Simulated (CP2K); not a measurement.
# C3H2F4 (SMILES FCC(F)=C(F)F) at GFN1-xTB

What is the energy change on altering one bond length of C3H2F4 at GFN1-xTB? 

Program for the calculation: CP2K 2026.2.

3 further runs of the same task are left out: 3 set aside as unsound or not needed.

### Step 1. The structure to begin with

C3H2F4 has 9 atoms, charge 0, and is taken as a singlet. SMILES: `FCC(F)=C(F)F`. The shape is that of a PBE0-D4/def2-TZVP optimisation. This is one conformer, not always the lowest.

Bond lengths: F1–C2 1.366 Å, C2–C3 1.490 Å, C3–F4 1.342 Å, C3–C5 1.323 Å, C5–F6 1.308 Å, C5–F7 1.311 Å, C2–H8 1.096 Å, C2–H9 1.096 Å. Some angles: F1–C2–C3 112.0°, C2–C3–F4 111.9°, C2–C3–C5 129.8°, F4–C3–C5 118.3°, C3–C5–F6 125.2°, C3–C5–F7 123.1°, F6–C5–F7 111.7°, F1–C2–H8 108.9°, F1–C2–H9 109.0°, C3–C2–H8 109.3°.

### Step 2. Energy and gradient at GFN1-xTB

molecule.pdb

```
HETATM    1 F    MOL A   1      -1.260   1.424   0.037  1.00  0.00           F
HETATM    2 C    MOL A   1      -1.185   0.069   0.194  1.00  0.00           C
HETATM    3 C    MOL A   1       0.206  -0.437   0.026  1.00  0.00           C
HETATM    4 F    MOL A   1       0.277  -1.768   0.180  1.00  0.00           F
HETATM    5 C    MOL A   1       1.321   0.223  -0.241  1.00  0.00           C
HETATM    6 F    MOL A   1       1.409   1.516  -0.416  1.00  0.00           F
HETATM    7 F    MOL A   1       2.488  -0.363  -0.362  1.00  0.00           F
HETATM    8 H    MOL A   1      -1.547  -0.194   1.195  1.00  0.00           H
HETATM    9 H    MOL A   1      -1.836  -0.413  -0.545  1.00  0.00           H
END
```

calc.inp

```
&GLOBAL
 PROJECT_NAME calc
 RUN_TYPE ENERGY_FORCE
 PRINT_LEVEL MEDIUM
&END GLOBAL

&FORCE_EVAL
 METHOD QS
 &DFT
  CHARGE 0
  MULTIPLICITY 1
  &QS
   METHOD XTB
   EPS_DEFAULT 1.0E-10
   &XTB
    GFN_TYPE TBLITE
    &TBLITE
     METHOD GFN1
    &END TBLITE
    CHECK_ATOMIC_CHARGES F
   &END XTB
  &END QS
  ! no periodic images
  &POISSON
   PERIODIC NONE
   POISSON_SOLVER ANALYTIC
  &END POISSON
  ! self-consistent field
  &SCF
   SCF_GUESS ATOMIC
   EPS_SCF 1.0E-07
   MAX_SCF 150
   ADDED_MOS 4
   &DIAGONALIZATION
    ALGORITHM STANDARD
   &END DIAGONALIZATION
   &MIXING
    METHOD DIRECT_P_MIXING
    ALPHA 0.4
   &END MIXING
  &END SCF
  ! extra output
  &PRINT
   &MOMENTS
    PERIODIC F
    REFERENCE COM
    MAX_MOMENT 1
   &END MOMENTS
   &MO ON
    ENERGIES T
    OCCUPATION_NUMBERS T
    NDIGITS 6
    &EACH
     QS_SCF 0
    &END EACH
    ADD_LAST NUMERIC
   &END MO
   &HIRSHFELD OFF
   &END HIRSHFELD
  &END PRINT
 &END DFT
 &SUBSYS
  &CELL
   ABC [angstrom] 20.3 19.3 17.7
   PERIODIC NONE
  &END CELL
  &TOPOLOGY
   COORD_FILE_NAME molecule.pdb
   COORD_FILE_FORMAT PDB
   CONN_FILE_FORMAT OFF
   &CENTER_COORDINATES
   &END CENTER_COORDINATES
  &END TOPOLOGY
 &END SUBSYS
 ! extra output
 &PRINT
  &FORCES ON
  &END FORCES
 &END PRINT
&END FORCE_EVAL
```

Run with:

```bash
OMP_NUM_THREADS=1 cp2k.psmp -i calc.inp > calc.out 2>&1
```

The log of the run (excerpt; [...] marks lines left out):

```text
CP2K| version string:                                       CP2K version 2026.2
[...]
 GLOBAL| Method name                                                        CP2K
[...]
 GLOBAL| Run type                                                   ENERGY_FORCE
[...]
                             - Atoms:                                          9
[...]
                             - Spherical basis functions:                     32
[...]
 Number of electrons:                                                         42
[...]
  *** SCF run converged in    13 steps ***
[...]
  Fermi energy:                                                -0.29840875037469
[...]
 TB_DIPOLE| Moment [Debye]         -1.80700126      -0.90802421       0.41387688
 TB_DIPOLE| Derivative [a.u.]       0.00000000       0.00000000       0.00000000
[...]
 ENERGY| Total FORCE_EVAL ( QS ) energy [hartree]            -27.946961281317623
 FORCES| Atomic forces [hartree/bohr]
 FORCES|   Atom     x               y               z               |f|
 FORCES|      1  1.93167844E-03 -9.34558428E-03  7.68245527E-04   9.57400273E-03
 FORCES|      2 -7.17152496E-03  2.72455714E-03  9.14050829E-04   7.72589611E-03
 FORCES|      3  5.67641933E-03  3.22805371E-03 -1.30272317E-03   6.65876527E-03
 FORCES|      4 -2.09772477E-04 -1.02830817E-03  1.41432297E-04   1.05897369E-03
 FORCES|      5 -1.39186241E-03 -3.33349032E-03  6.56659326E-04   3.67159912E-03
 FORCES|      6 -1.59716835E-03  5.02099829E-03 -3.72820427E-04   5.28207967E-03
 FORCES|      7  5.57992997E-03 -2.56197553E-03 -6.06711225E-04   6.16988133E-03
 FORCES|      8 -1.12317808E-03  2.78842625E-03  1.50578766E-03   3.36217882E-03
 FORCES|      9 -1.69452147E-03  2.50732291E-03 -1.70392081E-03   3.47295513E-03
 FORCES| Sum    -5.94142791E-17 -2.37223435E-16  1.37043155E-16
 FORCES| Total atomic force                                       2.80331663E-16
[...]
```

It took 0.42 s on 1 thread of Arm Neoverse N1, shared host; peak memory 0.14 GiB.

### Step 3. The distorted shape, same level

molecule.pdb

```
HETATM    1 F    MOL A   1      -2.651   1.930   0.205  1.00  0.00           F
HETATM    2 C    MOL A   1      -2.577   0.575   0.362  1.00  0.00           C
HETATM    3 C    MOL A   1       0.206  -0.437   0.026  1.00  0.00           C
HETATM    4 F    MOL A   1       0.277  -1.768   0.180  1.00  0.00           F
HETATM    5 C    MOL A   1       1.321   0.223  -0.241  1.00  0.00           C
HETATM    6 F    MOL A   1       1.409   1.516  -0.416  1.00  0.00           F
HETATM    7 F    MOL A   1       2.488  -0.363  -0.362  1.00  0.00           F
HETATM    8 H    MOL A   1      -2.938   0.312   1.363  1.00  0.00           H
HETATM    9 H    MOL A   1      -3.228   0.093  -0.377  1.00  0.00           H
END
```

mol.inp

```
&GLOBAL
   PROJECT_NAME mol
   RUN_TYPE ENERGY_FORCE
   PRINT_LEVEL MEDIUM
&END GLOBAL
&FORCE_EVAL
   METHOD Quickstep
   &DFT
      CHARGE 0
      MULTIPLICITY 1
      &QS
         METHOD XTB
         EPS_DEFAULT 1.0E-10
         &XTB
            GFN_TYPE TBLITE
            &TBLITE
               METHOD GFN1
            &END TBLITE
            CHECK_ATOMIC_CHARGES F
         &END XTB
      &END QS
      &POISSON
         PERIODIC NONE
         POISSON_SOLVER ANALYTIC
      &END POISSON
      &SCF
         SCF_GUESS ATOMIC
         EPS_SCF 1.0E-07
         MAX_SCF 150
         ADDED_MOS 4
         &DIAGONALIZATION
            ALGORITHM STANDARD
         &END DIAGONALIZATION
         &MIXING
            METHOD DIRECT_P_MIXING
            ALPHA 0.4
         &END MIXING
      &END SCF
      &PRINT
         &MOMENTS
            PERIODIC F
            REFERENCE COM
            MAX_MOMENT 1
         &END MOMENTS
         &MO ON
            ENERGIES T
            OCCUPATION_NUMBERS T
            NDIGITS 6
            &EACH
               QS_SCF 0
            &END EACH
            ADD_LAST NUMERIC
         &END MO
         &HIRSHFELD OFF
         &END HIRSHFELD
      &END PRINT
   &END DFT
   &SUBSYS
      &CELL
         ABC [angstrom] 21.7 19.7 17.8
         PERIODIC NONE
      &END CELL
      &TOPOLOGY
         COORD_FILE_NAME molecule.pdb
         COORD_FILE_FORMAT PDB
         CONN_FILE_FORMAT OFF
         &CENTER_COORDINATES
         &END CENTER_COORDINATES
      &END TOPOLOGY
   &END SUBSYS
   &PRINT
      &FORCES ON
      &END FORCES
   &END PRINT
&END FORCE_EVAL
```

Run with:

```bash
OMP_NUM_THREADS=1 cp2k.psmp mol.inp > mol.out
```

The log of the run (excerpt; [...] marks lines left out):

```text
CP2K| version string:                                       CP2K version 2026.2
[...]
 GLOBAL| Method name                                                        CP2K
[...]
 GLOBAL| Run type                                                   ENERGY_FORCE
[...]
                             - Atoms:                                          9
[...]
                             - Spherical basis functions:                     32
[...]
 Number of electrons:                                                         42
[...]
  *** SCF run converged in    20 steps ***
[...]
  Fermi energy:                                                -0.42845834530325
[...]
 TB_DIPOLE| Moment [Debye]         -2.85808883      -0.53820061       0.54183750
 TB_DIPOLE| Derivative [a.u.]       0.00000000       0.00000000       0.00000000
[...]
 ENERGY| Total FORCE_EVAL ( QS ) energy [hartree]            -27.764641802964885
 FORCES| Atomic forces [hartree/bohr]
 FORCES|   Atom     x               y               z               |f|
 FORCES|      1  9.91228786E-03 -3.32299433E-02  2.41237542E-03   3.47606407E-02
 FORCES|      2 -1.20659863E-02  2.06852025E-02 -6.23540694E-04   2.39552589E-02
 FORCES|      3 -6.67652475E-03  7.93085939E-04  1.02131823E-03   6.80059255E-03
 FORCES|      4 -8.03504520E-03  1.27245115E-02 -2.65410804E-04   1.50514314E-02
 FORCES|      5 -2.43104533E-02 -5.94455673E-03  4.79231951E-03   2.54814093E-02
 FORCES|      6 -1.49575084E-03  7.65271754E-03 -7.17904985E-04   7.83050087E-03
 FORCES|      7  1.29743226E-02 -4.79627877E-03 -1.55911064E-03   1.39200633E-02
 FORCES|      8  1.52596083E-02  1.30345656E-03  2.13989068E-04   1.53166719E-02
 FORCES|      9  1.44375416E-02  8.11804774E-04 -5.27403510E-03   1.53921110E-02
 FORCES| Sum    -2.81025203E-16  3.63207728E-17 -8.67361738E-19
 FORCES| Total atomic force                                       2.83363928E-16
[...]
```

Wall time 0.42 s (1 thread of Arm Neoverse N1, shared host); peak memory 0.14 GiB.

### Step 4. Outcome

At GFN1-xTB:

```
                                                         quantity         value
                                        first shape: total energy  -27.94696 Eh
           first shape: dipole moment (from atomic charges alone)        2.06 D
                                         first shape: HOMO energy     -12.40 eV
                                         first shape: LUMO energy      -7.24 eV
                                       first shape: HOMO–LUMO gap       5.16 eV
                            first shape: largest force on an atom    0.492 eV/Å
                                    distorted shape: total energy  -27.76464 Eh
       distorted shape: dipole moment (from atomic charges alone)        2.96 D
                                     distorted shape: HOMO energy     -12.03 eV
                                     distorted shape: LUMO energy     -11.29 eV
                                   distorted shape: HOMO–LUMO gap       0.74 eV
                        distorted shape: largest force on an atom    1.787 eV/Å
energy change with the C2–C3 bond stretched from 1.490 to 2.980 Å      4.961 eV
```

**Reading.** One bond (distorted shape) is far stretched, which a spin-restricted single reference describes badly. With the C2–C3 bond stretched from 1.490 to 2.980 Å the energy rises by 4.96 eV (479 kJ/mol). The first shape isn't relaxed at this level, so the change isn't measured from a minimum. A restricted reference can't describe the breaking bond well at this length. The largest force (first shape) is 0.49 eV/Å: the shape isn't a stationary point for this species at this level. The dipole (first shape) comes from point charges on the atoms alone, without atomic dipoles, so it is partial. The dipole (distorted shape) comes from point charges on the atoms alone, without atomic dipoles, so it is partial.
